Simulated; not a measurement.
**ZnGeSb2: how the settings move a single-point run**

How sensitive is a single-point run of ZnGeSb2 to its settings? A reference run comes first, then six runs with altered input. The cell is built on a prototype (ordering on wurtzite) and needn't be the phase found in nature.

Computed with an electronic-structure code (reference: DFT, r2SCAN, plane waves, PAW, unless a step's input says otherwise).

## 1. The structure to begin with

Symmetry: P3m1, No. 156, trigonal system. Conventional cell: a = 4.323 Å, b = 4.323 Å, c = 7.088 Å, α = 90.00°, β = 90.00°, γ = 120.00°. Zn (site symmetry 3m) has 4 Sb at 2.57 to 2.72 Å as nearest neighbours. Ge (site symmetry 3m) has 4 Sb at 2.63 to 2.73 Å as nearest neighbours. Sb (site symmetry 3m) has 1 Zn at 2.72 Å and 3 Ge at 2.73 Å as nearest neighbours. Sb (site symmetry 3m) has 3 Zn at 2.57 Å and 1 Ge at 2.63 Å as nearest neighbours.

As a file:

```cif
data_structure
_symmetry_space_group_name_H-M 'P 1'
_symmetry_Int_Tables_number 1
_cell_length_a 4.3227
_cell_length_b 4.3227
_cell_length_c 7.0882
_cell_angle_alpha 90.000
_cell_angle_beta 90.000
_cell_angle_gamma 120.000
_cell_volume 114.71
loop_
_atom_site_label
_atom_site_type_symbol
_atom_site_fract_x
_atom_site_fract_y
_atom_site_fract_z
_atom_site_occupancy
Zn1 Zn 0.33333 0.66667 0.97851 1
Ge1 Ge 0.66667 0.33333 0.51932 1
Sb1 Sb 0.33333 0.66667 0.36229 1
Sb2 Sb 0.66667 0.33333 0.88987 1
```

## 2. The reference run

The input, input.yaml:

```yaml
crystal:
  lattice:
    - [4.3227381788, 0.0, 0.0]
    - [-2.1613690894, 3.7436010768, 0.0]
    - [0.0, 0.0, 7.0881790737]
  atoms:
    - { symbol: Zn, position: [0.3333333333, 0.6666666667, -0.0214892622] }
    - { symbol: Ge, position: [0.6666666667, 0.3333333333, 0.5193244831] }
    - { symbol: Sb, position: [0.3333333333, 0.6666666667, 0.3622913151] }
    - { symbol: Sb, position: [0.6666666667, 0.3333333333, 0.889873464] }
kpoints:
  mp_grid: { grid: [6, 6, 4] }
hamiltonian:
  xc: r2scan
scf:
  occupations: { method: fermi_dirac, width: 0.02 }
  n_extra_bands: 5
output:
  forces: true
  stress: true
  eigenvalues: true
```

Launch:

```sh
$ dft run input.yaml --threads 4 --pin off --max-ram 3686MiB --backend cpu --events-out ev --progress --plain --runs-dir out
```

## 3. Changing settings: accuracy low

input.yaml, as its differences from that of step 2:

```diff
@@ -21 +21,2 @@
   eigenvalues: true
+accuracy: low
```

## 4. Changing settings: ecutwfc 900

input.yaml, as its differences from that of step 2:

```diff
@@ -21 +21,3 @@
   eigenvalues: true
+basis:
+  ecutwfc: 900
```

## 5. Changed: dr2_threshold 1.0e-12

input.yaml, as its differences from that of step 2:

```diff
@@ -17,2 +17,4 @@
   n_extra_bands: 5
+  convergence: { dr2_threshold: 1.0e-12 }
+  max_iter: 52
 output:
```

## 6. Variant: occupations.method gaussian, occupations.width 0.05

input.yaml, as its differences from that of step 2:

```diff
@@ -15,3 +15,3 @@
 scf:
-  occupations: { method: fermi_dirac, width: 0.02 }
+  occupations: { method: gaussian, width: 0.05 }
   n_extra_bands: 5
```

## 7. Changed: ecutrho_ratio 8

input.yaml, as its differences from that of step 2:

```diff
@@ -17,2 +17,3 @@
   n_extra_bands: 5
+  max_iter: 84
 output:
@@ -21 +22,3 @@
   eigenvalues: true
+basis:
+  ecutrho_ratio: 8
```

## 8. Changed: preconditioner resta

input.yaml, as its differences from that of step 2:

```diff
@@ -17,2 +17,3 @@
   n_extra_bands: 5
+  mixing: { preconditioner: resta }
 output:
```

What does the calculation give? Wanted: for each run, ending; energy change; pressure; gap; force.

The runs gave:

```
                                                   run     ending       energy change  pressure (GPa)  gap (eV)  force (eV/Å)  cycles  time
                                             reference  converged                   0             0.0      0.00          0.00       8  11 s
                                       1: accuracy low  converged        0.0 meV/atom             0.0      0.00          0.00       8  10 s
                                        2: ecutwfc 900  converged       -1.1 meV/atom             0.0      0.00          0.00       8  20 s
                              3: dr2_threshold 1.0e-12  converged        0.0 meV/atom             0.0      0.00          0.00      12  14 s
4: occupations.method gaussian, occupations.width 0.05  converged  0.0 meV/atom (σ→0)             0.0      0.00          0.00       8  11 s
                                    5: ecutrho_ratio 8  converged        0.0 meV/atom             0.0      0.00          0.00       8  11 s
                               6: preconditioner resta  converged        0.0 meV/atom             0.0      0.00          0.00       9  11 s
```

Residual by cycle in the longest SCF loop of each run; runs are numbered as in the table. The quantity is the density residual dr2, in eV.

```
cycle  reference    run 1    run 2    run 3    run 4    run 5    run 6
    1      0.115    0.115    0.116    0.115    0.115    0.115    0.115
    2     0.0829   0.0829   0.0803   0.0829    0.084   0.0827  0.00854
    3    0.00289  0.00289  0.00261  0.00289  0.00237  0.00287  0.00582
    4     2.4e-4   2.4e-4   2.2e-4   2.4e-4   1.9e-4   2.3e-4  0.00102
    5     1.5e-5   1.5e-5   1.5e-5   1.5e-5   1.1e-5   1.5e-5   8.5e-5
    6     1.2e-6   1.2e-6   1.1e-6   1.2e-6   1.3e-6   1.2e-6   1.6e-5
    7     1.5e-7   1.5e-7   1.5e-7   1.5e-7   1.6e-7   1.6e-7   2.1e-6
    8     3.5e-8   3.5e-8   4.3e-8   3.5e-8   2.6e-8   3.9e-8   1.9e-7
    9          -        -        -   1.1e-9        -        -   1.0e-8
   10          -        -        -  8.9e-11        -        -        -
   11          -        -        -  2.4e-12        -        -        -
   12          -        -        -  8.5e-13        -        -        -
```

Semilocal functionals close small gaps, so the missing gap need not be the real solid's.

Run times: 7 timed runs behind this (inputs of 4 atoms) took 10 to 20 s of wall time each (median 11 s), on 4 threads of Arm Neoverse N1. For example: r2SCAN single point, 11 s. The hosts were shared, so the times are rough. The program was a development build.
